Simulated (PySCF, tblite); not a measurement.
# C4H8GeO3Si: geometry, infrared bands and NMR shifts

Wanted: the infrared bands and NMR shifts of C4H8GeO3Si (`C=C[C@H]1O[SiH2][O][GeH2][C]1=O`), by calculation.

Computed with tblite 0.8.0 and PySCF 2.14.0, with density-fitted response routines of our own, on a single molecule in the gas phase. Atoms count from 0, in the outputs and in this text.

### 1 Starting geometry

17 atoms, charge 0, multiplicity 1; geometry from: force field or distance geometry start.

Bonds of the start (Å): C0–C1 1.32, C1–C2 1.52, C2–O3 1.42, O3–Si4 1.74, Si4–O5 1.72, O5–Ge6 1.79, Ge6–C7 1.93, C7–O8 1.22, C7–C2 1.53, C0–H9 1.10, C0–H10 1.08, C1–H11 1.10, C2–H12 1.11, Si4–H13 1.48, Si4–H14 1.46, Ge6–H15 1.56, Ge6–H16 1.55.

### 2 Geometry optimisation with GFN2-xTB

What the job is given:

```
{"job": {"kind": "relax", "xc": "GFN2-xTB", "basis": "xTB"}, "charge": 0, "multiplicity": 1}
C     -2.570100    -0.469800    -0.778400
C     -1.842200    -0.997400     0.189100
C     -0.372600    -0.654300     0.385700
O      0.299700    -0.935300    -0.829900
Si     2.013300    -0.780300    -0.595400
O      2.436800     0.873800    -0.801400
Ge     1.319900     1.818800     0.238300
C     -0.225000     0.808000     0.794600
O     -1.035500     1.322300     1.542800
H     -3.626700    -0.745700    -0.876900
H     -2.155100     0.246700    -1.475900
H     -2.300300    -1.718400     0.879000
H     -0.008700    -1.288900     1.223300
H      2.712900    -1.579900    -1.624300
H      2.423400    -1.240800     0.731900
H      2.077900     2.281900     1.521400
H      0.845400     3.071500    -0.533800
```

Run with:

```bash
> OMP_NUM_THREADS=1 python probes_run.py task.json out
```

The driver reads the jobs from task.json and runs them one after another.

Output:

```text
step      E/eV     max force
  0    -776.37070    2.945
  1    -776.64246    1.886
  2    -776.74483    1.726
  3    -776.80201    0.510
  4    -776.82029    0.432
  5    -776.85121    0.554
  6    -776.86750    0.626
  7    -776.89660    0.491
  8    -776.91646    0.443
  9    -776.93452    0.318
 10    -776.94750    0.391
 11    -776.96128    0.382
 12    -776.97648    0.354
 13    -776.98933    0.260
 14    -776.99778    0.204
 15    -777.00394    0.244
 16    -777.01035    0.272
 17    -777.01896    0.257
 18    -777.02984    0.291
 19    -777.04137    0.293
 20    -777.05213    0.211
 21    -777.06122    0.238
 22    -777.06940    0.243
 23    -777.07798    0.209
 24    -777.08598    0.204
 25    -777.09302    0.222
 26    -777.09934    0.196
 27    -777.10451    0.157
 28    -777.10819    0.205
 29    -777.11151    0.180
 30    -777.11491    0.149
 31    -777.11993    0.125
 32    -777.12267    0.124
 33    -777.12539    0.112
 34    -777.12699    0.099
 35    -777.12840    0.094
 36    -777.12994    0.108
 37    -777.13173    0.117
 38    -777.13328    0.147
 39    -777.13508    0.141
 40    -777.13712    0.118
 41    -777.13927    0.128
 42    -777.14144    0.131
 43    -777.14370    0.139
 44    -777.14615    0.146
 45    -777.14871    0.123
 46    -777.15131    0.115
 47    -777.15354    0.083
 48    -777.15521    0.099
 49    -777.15640    0.090
 50    -777.15748    0.086
 51    -777.15876    0.084
 52    -777.16043    0.103
 53    -777.16228    0.117
 54    -777.16437    0.114
 55    -777.16686    0.109
 56    -777.17015    0.127
 57    -777.17396    0.148
 58    -777.17772    0.177
 59    -777.18068    0.190
 60    -777.18417    0.131
 61    -777.18799    0.140
 62    -777.19196    0.145
 63    -777.19532    0.173
 64    -777.19797    0.166
 65    -777.19939    0.125
 66    -777.20068    0.081
 67    -777.20236    0.069
 68    -777.20348    0.081
 69    -777.20443    0.086
 70    -777.20547    0.082
 71    -777.20686    0.100
 72    -777.20834    0.067
 73    -777.20934    0.065
 74    -777.20999    0.072
 75    -777.21082    0.084
 76    -777.21233    0.088
 77    -777.21465    0.122
 78    -777.21750    0.162
 79    -777.21980    0.285
 80    -777.22247    0.178
 81    -777.22484    0.143
 82    -777.22763    0.100
 83    -777.23015    0.116
 84    -777.23344    0.124
 85    -777.23670    0.122
 86    -777.24062    0.140
 87    -777.24540    0.183
 88    -777.24612    0.472
 89    -777.25384    0.143
 90    -777.25661    0.123
 91    -777.25918    0.144
 92    -777.26045    0.117
 93    -777.26311    0.123
 94    -777.26715    0.294
 95    -777.26987    0.170
 96    -777.27213    0.146
 97    -777.27475    0.126
 98    -777.27789    0.119
 99    -777.28025    0.127
100    -777.28276    0.126
101    -777.28575    0.154
102    -777.28722    0.180
103    -777.28931    0.161
104    -777.29054    0.110
105    -777.29155    0.069
106    -777.29225    0.064
107    -777.29277    0.043
108    -777.29304    0.040
109    -777.29330    0.037
110    -777.29360    0.045
111    -777.29392    0.042
112    -777.29421    0.030
113    -777.29440    0.031
114    -777.29454    0.036
115    -777.29463    0.022
116    -777.29473    0.025
117    -777.29483    0.029
118    -777.29491    0.030
119    -777.29501    0.027
120    -777.29515    0.028
121    -777.29538    0.037
122    -777.29570    0.049
123    -777.29604    0.057
124    -777.29634    0.047
125    -777.29661    0.032
126    -777.29685    0.035
127    -777.29705    0.039
128    -777.29724    0.050
129    -777.29748    0.052
130    -777.29785    0.061
131    -777.29843    0.064
132    -777.29927    0.073
133    -777.30028    0.074
134    -777.30132    0.076
135    -777.30217    0.079
136    -777.30260    0.123
137    -777.30325    0.061
138    -777.30368    0.068
139    -777.30421    0.062
140    -777.30474    0.075
141    -777.30543    0.075
142    -777.30635    0.057
143    -777.30679    0.047
144    -777.30719    0.043
145    -777.30746    0.036
146    -777.30770    0.038
147    -777.30793    0.037
148    -777.30819    0.041
149    -777.30849    0.052
150    -777.30875    0.044
151    -777.30893    0.043
152    -777.30902    0.022
153    -777.30907    0.024
154    -777.30912    0.020
155    -777.30916    0.016
156    -777.30921    0.016
157    -777.30924    0.012
158    -777.30927    0.013
159    -777.30929    0.012
160    -777.30932    0.012
161    -777.30934    0.011
162    -777.30935    0.010
163    -777.30936    0.007
```

Relaxation path: (not every step is listed)

```csv
step,energy from step 0 (eV),largest force (eV/Å)
0,0.0000,2.9449
1,-0.2718,1.8865
2,-0.3741,1.7264
3,-0.4313,0.5099
4,-0.4496,0.4321
5,-0.4805,0.5536
6,-0.4968,0.6256
7,-0.5259,0.4907
8,-0.5458,0.4429
23,-0.7073,0.2089
38,-0.7626,0.1470
53,-0.7916,0.1166
68,-0.8328,0.0814
83,-0.8594,0.1160
98,-0.9072,0.1189
113,-0.9237,0.0309
128,-0.9265,0.0496
143,-0.9361,0.0473
158,-0.9386,0.0133
159,-0.9386,0.0117
160,-0.9386,0.0121
161,-0.9386,0.0107
162,-0.9386,0.0103
163,-0.9387,0.0075
```

Close pairs (by a distance rule), those that changed most:

```csv
bond,before (Å),after (Å),change (Å)
Si4–Ge6,2.816,2.962,+0.145
O3–Si4,1.737,1.625,-0.111
Si4–O5,1.720,1.634,-0.085
Ge6–C7,1.928,2.012,+0.083
Ge6–H15,1.561,1.507,-0.054
Ge6–H16,1.546,1.515,-0.032
Si4–H13,1.479,1.450,-0.029
O5–Ge6,1.795,1.767,-0.027
```

The end geometry stands in the next job.

### 3 Vibrational analysis with GFN2-xTB

What the job is given:

```
{"job": {"kind": "ir", "xc": "GFN2-xTB", "basis": "xTB"}, "charge": 0, "multiplicity": 1}
C     -2.052792    -0.212756    -1.031223
C     -1.807494    -0.657281     0.188882
C     -0.406217    -0.891740     0.699891
O      0.458768    -1.256469    -0.326184
Si     1.998388    -0.808121    -0.592244
O      2.168608     0.803579    -0.380429
Ge     0.811250     1.799360     0.157947
C     -0.120924     0.461152     1.335603
O     -0.404900     0.709423     2.477026
H     -3.055826    -0.035326    -1.378654
H     -1.252230    -0.065361    -1.739997
H     -2.591035    -0.820866     0.914007
H     -0.407890    -1.668804     1.477309
H      2.118113    -1.140548    -1.998455
H      2.934487    -1.404140     0.353094
H      1.463850     2.908942     0.940591
H      0.138845     2.290986    -1.107075
```

Output:

```text
mode    cm-1     km/mol
  1      37.8      0.64
  2      72.3      1.86
  3      85.2      1.08
  4     114.0     10.54
  5     159.1      6.62
  6     199.5      8.92
  7     251.3      4.43
  8     275.1      5.26
  9     288.0      9.40
 10     371.2     10.35
 11     459.3     56.76
 12     474.7     60.64
 13     511.6     23.67
 14     538.1     23.22
 15     564.6     29.98
 16     588.9      1.58
 17     593.3     54.91
 18     606.0    191.80
 19     617.6     39.09
 20     675.9     25.00
 21     757.2    117.64
 22     767.4    391.56
 23     786.1    220.71
 24     817.4    106.62
 25     881.2    188.67
 26     889.4     52.08
 27     941.9      9.53
 28    1002.6     28.27
 29    1007.7     37.16
 30    1037.6     63.00
 31    1155.5     86.13
 32    1178.7     85.24
 33    1260.5      8.63
 34    1284.2     23.93
 35    1380.9      0.75
 36    1682.3     17.02
 37    1734.3    298.32
 38    1854.8    207.06
 39    1961.5    473.80
 40    2297.7    289.09
 41    2374.4    227.49
 42    2871.1     39.13
 43    3078.8      1.98
 44    3085.4     21.22
 45    3131.0     25.00
```

Which atoms move in the most intense modes:

```csv
cm⁻¹,km/mol,atoms
606,191.8,"H16 30 %, H15 21 %, H13 16 %"
767,391.6,"H16 43 %, H15 43 %"
786,220.7,"H14 46 %, H13 39 %"
1734,298.3,"C7 56 %, O8 39 %"
1855,207.1,"H16 83 %, H15 14 %"
1962,473.8,"H15 83 %, H16 15 %"
2298,289.1,H14 96 %
2374,227.5,H13 96 %
```

### 4 Shielding tensors: PBE0/pcSseg-1

The job, as its differences from that of step 3:

```diff
@@ -1,2 +1,2 @@
-{"job": {"kind": "ir", "xc": "GFN2-xTB", "basis": "xTB"}, "charge": 0, "multiplicity": 1}
+{"job": {"kind": "nmr", "xc": "PBE0", "basis": "pcSseg-1"}, "charge": 0, "multiplicity": 1}
 C     -2.052792    -0.212756    -1.031223
```

With the program's defaults for keys left out, this is: GIAO PBE0/pcSseg-1 NMR shielding, non-relativistic, gas phase.

Output:

```text
coarse grid: 69864 points
cycle   1  E = -2748.0445520284  dE =  9.193e-01  |g| = 1.504e+00  |ddm| = 4.051e+00
cycle   2  E = -2747.2043624271  dE =  8.402e-01  |g| = 2.567e+00  |ddm| = 2.855e+00
cycle   3  E = -2748.3346592896  dE = -1.130e+00  |g| = 4.226e-01  |ddm| = 2.207e+00
cycle   4  E = -2748.3633555568  dE = -2.870e-02  |g| = 1.597e-01  |ddm| = 3.801e-01
cycle   5  E = -2748.3671383031  dE = -3.783e-03  |g| = 5.560e-02  |ddm| = 1.515e-01
cycle   6  E = -2748.3676607771  dE = -5.225e-04  |g| = 1.187e-02  |ddm| = 4.871e-02
cycle   7  E = -2748.3676814163  dE = -2.064e-05  |g| = 4.979e-03  |ddm| = 1.205e-02
cycle   8  E = -2748.3676857950  dE = -4.379e-06  |g| = 1.008e-03  |ddm| = 4.238e-03
final grid: 146400 points
cycle   9  E = -2748.3676659647  dE =  2.065e-07  |g| = 1.726e-03  |ddm| = 3.177e-03
cycle  10  E = -2748.3676644914  dE =  1.473e-06  |g| = 3.356e-03  |ddm| = 3.263e-03
cycle  11  E = -2748.3676664715  dE = -1.980e-06  |g| = 3.300e-04  |ddm| = 2.237e-03
cycle  12  E = -2748.3676664889  dE = -1.739e-08  |g| = 4.095e-05  |ddm| = 2.583e-04
cycle  13  E = -2748.3676664892  dE = -2.919e-10  |g| = 1.515e-05  |ddm| = 4.878e-05
converged SCF energy = -2748.3676664892

GIAO shielding tensors (ppm)
atom      isotropic    diamagn.    paramagn.     s11        s22        s33       span
  0 C       56.104     255.051    -198.947    -64.313     54.611    178.013    242.325
  1 C       46.719     258.759    -212.041    -69.005     57.798    151.363    220.368
  2 C       95.908     242.503    -146.595     84.431     91.251    112.043     27.613
  3 O      260.022     398.994    -138.972    189.673    256.978    333.415    143.742
  4 Si     378.395     880.840    -502.444    364.908    381.587    388.691     23.783
  5 O      287.967     403.319    -115.352    233.471    256.129    374.301    140.830
  6 Ge    1435.388    2757.364   -1321.977   1266.236   1431.865   1608.063    341.827
  7 C      -38.782     257.039    -295.821   -109.455    -73.315     66.424    175.879
  8 O     -405.682     400.795    -806.476  -1124.133   -422.011    329.099   1453.232
  9 H       25.541      28.371      -2.830     23.063     25.242     28.319      5.256
 10 H       25.311      32.653      -7.343     21.503     24.464     29.965      8.462
 11 H       25.713      31.067      -5.355     23.580     25.848     27.710      4.130
 12 H       26.379      30.465      -4.087     22.133     25.978     31.025      8.892
 13 H       26.697      29.593      -2.896     22.984     24.175     32.933      9.949
 14 H       26.441      29.195      -2.754     22.706     23.852     32.765     10.058
 15 H       26.631      28.499      -1.868     19.945     21.933     38.015     18.070
 16 H       25.556      29.332      -3.776     19.639     21.448     35.582     15.943
```

Run time: 1.8 min. Hardware: 1 thread of Arm Neoverse N1, shared host; peak memory 1.1 GiB.

Shifts follow as δ = σ(reference) − σ, with reference shieldings (ppm) from runs at the same level and on the same kind of geometry: 1H TMS 31.72, 13C TMS 186.9, 29Si TMS 349.2, 17O H2O 336.1, 73Ge GeMe4 1331. The references are single molecules in the gas phase, so shifts against H2O, NH3, PH3, H3PO4 or CFCl3 are not on the usual liquid scales and can be off by tens of ppm.

```csv
atoms,environment,σ (ppm),δ (ppm)
C7,carbonyl carbon,-38.8,225.7
C1,alkene CH,46.7,140.2
C0,terminal =CH2 carbon,56.1,130.8
C2,"sp3 CH bonded to O, α to a carbonyl",95.9,91.0
H10,hydrogen on a terminal =CH2 carbon,25.31,6.41
H9,hydrogen on a terminal =CH2 carbon,25.54,6.18
H16,"hydrogen on a germanium bonded to C, O, in a 6-membered ring",25.56,6.16
H11,hydrogen on an alkene CH,25.71,6.00
H12,"hydrogen on an sp3 CH bonded to O, α to a carbonyl",26.38,5.34
H14,"hydrogen on a silicon bonded to 2 O, in a 6-membered ring",26.44,5.28
H15,"hydrogen on a germanium bonded to C, O, in a 6-membered ring",26.63,5.09
H13,"hydrogen on a silicon bonded to 2 O, in a 6-membered ring",26.70,5.02
O8,carbonyl oxygen,-405.7,741.8
O3,"oxygen bonded to C, Si, in a 6-membered ring",260.0,76.1
O5,"oxygen bonded to Ge, Si, in a 6-membered ring",288.0,48.1
Si4,"silicon bonded to 2 O, 2 H, in a 6-membered ring",378.4,-29.2
Ge6,"germanium bonded to C, O, 2 H, in a 6-membered ring",1435,-104
```

The run also stored atomic charges by several schemes (e):

```csv
atoms,Mulliken,IAO,Hirshfeld,ESP fit
C0,-0.11,-0.30,-0.09,-0.47
C1,-0.23,-0.14,-0.04,-0.15
C2,0.19,0.04,0.04,0.22
O3,-0.63,-0.64,-0.21,-0.44
Si4,1.01,1.20,0.43,0.69
O5,-0.80,-0.87,-0.34,-0.50
Ge6,0.68,0.79,0.41,0.41
C7,-0.04,0.15,0.08,0.35
O8,-0.33,-0.37,-0.22,-0.44
```

Mayer bond orders: C0–C1 1.94, C1–C2 1.00, C2–O3 0.89, O3–Si4 0.93, Si4–O5 1.00, O5–Ge6 0.76, Ge6–C7 0.79, C7–O8 1.93, C7–C2 0.89.

Ring of atoms C2, O3, Si4, O5, Ge6, C7: NICS(0) 0.0, NICS(1) -0.5, NICS(1)zz 2.4 ppm (means of both faces).

The two faces differ (NICS(1)zz -0.5 and 5.4 ppm).

The fields below are evaluated on a grid from the run's orbitals.

Frontier orbitals at PBE0/pcSseg-1, with the share of their density that lies nearest to each atom:

```csv
orbital,energy (eV),lies on
HOMO,-7.01,O8 39 %; C7 14 %; C2 10 %
LUMO,-1.74,C7 36 %; O8 26 %; C0 8 %
```

ELF in a plane through or near 4 of the atoms.

Values, 10 rows by 14 columns:
```
0.00 0.00 0.00 0.00 0.00 0.00 0.00 0.00 0.00 0.00 0.00 0.00 0.00 0.00
0.00 0.00 0.00 0.00 0.02 0.03 0.00 0.00 0.00 0.00 0.00 0.00 0.00 0.00
0.00 0.00 0.00 0.20 0.98 0.75 0.02 0.01 0.01 0.00 0.00 0.00 0.00 0.00
0.00 0.00 0.00 0.03 0.28 0.18 0.12 0.24 0.21 0.01 0.00 0.00 0.00 0.00
0.00 0.00 0.00 0.05 0.10 0.16 0.75 0.38 0.21 0.15 0.76 0.31 0.00 0.00
0.00 0.00 0.00 0.03 0.12 0.04 0.10 0.30 0.71 0.63 1.00 0.89 0.01 0.00
0.00 0.00 0.77 1.00 1.00 0.29 0.67 0.41 0.21 0.18 0.18 0.03 0.00 0.00
0.00 0.00 0.16 0.95 0.86 0.04 0.21 0.24 0.00 0.00 0.00 0.00 0.00 0.00
0.00 0.00 0.00 0.00 0.00 0.00 0.00 0.00 0.00 0.00 0.00 0.00 0.00 0.00
0.00 0.00 0.00 0.00 0.00 0.00 0.00 0.00 0.00 0.00 0.00 0.00 0.00 0.00
```
The map spans 11.2 Å across and 10.8 Å up, centred on the molecule. Atoms in the plane (x, y in Å): C2 (0.5, -0.5), C7 (0.0, 0.9), H11 (2.7, 0.0), H14 (-2.7, -1.6).

log10 of the density (e/Å³) in the same plane.

Values, 10 rows by 14 columns:
```
-4.0 -4.0 -4.0 -4.0 -4.0 -4.0 -4.0 -4.0 -4.0 -4.0 -4.0 -4.0 -4.0 -4.0
-4.0 -4.0 -4.0 -3.4 -2.8 -2.7 -3.1 -3.8 -4.0 -4.0 -4.0 -4.0 -4.0 -4.0
-4.0 -4.0 -3.6 -2.4 -1.5 -1.5 -1.9 -2.0 -2.5 -3.4 -4.0 -4.0 -4.0 -4.0
-4.0 -4.0 -3.5 -2.4 -1.5 -1.1 -0.9 -0.7 -1.3 -2.2 -2.9 -3.6 -4.0 -4.0
-4.0 -4.0 -3.3 -2.0 -1.5 -1.0 -0.1  0.9 -0.7 -1.1 -1.1 -1.9 -3.2 -4.0
-4.0 -3.5 -2.6 -1.6 -1.1 -1.2 -0.8  0.3  0.2  0.0  0.1 -1.3 -2.7 -4.0
-4.0 -3.0 -1.9 -0.4  0.0 -0.7 -0.3 -0.2 -0.8 -1.2 -1.5 -2.4 -3.4 -4.0
-4.0 -3.4 -2.4 -1.5 -1.2 -1.7 -1.5 -1.6 -2.5 -2.8 -3.1 -3.9 -4.0 -4.0
-4.0 -4.0 -3.6 -3.0 -2.8 -3.1 -3.4 -3.7 -4.0 -4.0 -4.0 -4.0 -4.0 -4.0
-4.0 -4.0 -4.0 -4.0 -4.0 -4.0 -4.0 -4.0 -4.0 -4.0 -4.0 -4.0 -4.0 -4.0
```
The map spans 11.2 Å across and 10.8 Å up, centred on the molecule. Atoms in the plane (x, y in Å): C2 (0.5, -0.5), C7 (0.0, 0.9), H11 (2.7, 0.0), H14 (-2.7, -1.6).

On the surface of density 0.002 e/bohr³ the electrostatic potential runs from -1.26 V near O8 to 1.53 V near Ge6.

### 5 Results

```
                                 quantity                                               value
strongest single infrared mode (GFN2-xTB)                               1962 cm⁻¹, 474 km/mol
             zero-point energy (GFN2-xTB)                                       66.8 kcal/mol
   13C shifts against TMS (PBE0/pcSseg-1)                       225.7, 140.2, 130.8, 91.0 ppm
    1H shifts against TMS (PBE0/pcSseg-1)  6.41, 6.18, 6.16, 6.00, 5.34, 5.28, 5.09, 5.02 ppm
   17O shifts against H2O (PBE0/pcSseg-1)                               741.8, 76.1, 48.1 ppm
  29Si shifts against TMS (PBE0/pcSseg-1)                                           -29.2 ppm
73Ge shifts against GeMe4 (PBE0/pcSseg-1)                                            -104 ppm
    surface potential, least and greatest                                  -1.26 V and 1.53 V
```

In words: Relaxing lowered the energy by 0.939 eV in 163 steps; the close pair that moved most is Si4–Ge6, from 2.816 to 2.962 Å. All 45 modes are real, so the xTB geometry is a minimum. The strongest single mode, at 1962 cm⁻¹, moves mainly H15. Unscaled tight-binding wavenumbers are off by several per cent, some by more. Its intensities can rank the bands wrongly. At PBE0/pcSseg-1: The widest tensor belongs to O8: span 1453 ppm, with a paramagnetic part of -806 ppm. By nearest atom (PBE0/pcSseg-1), the HOMO sits on O8 39 %; C7 14 % and the LUMO on C7 36 %; O8 26 %. Spin-orbit coupling is left out, which matters for shieldings and couplings at and beside the heavy atoms.
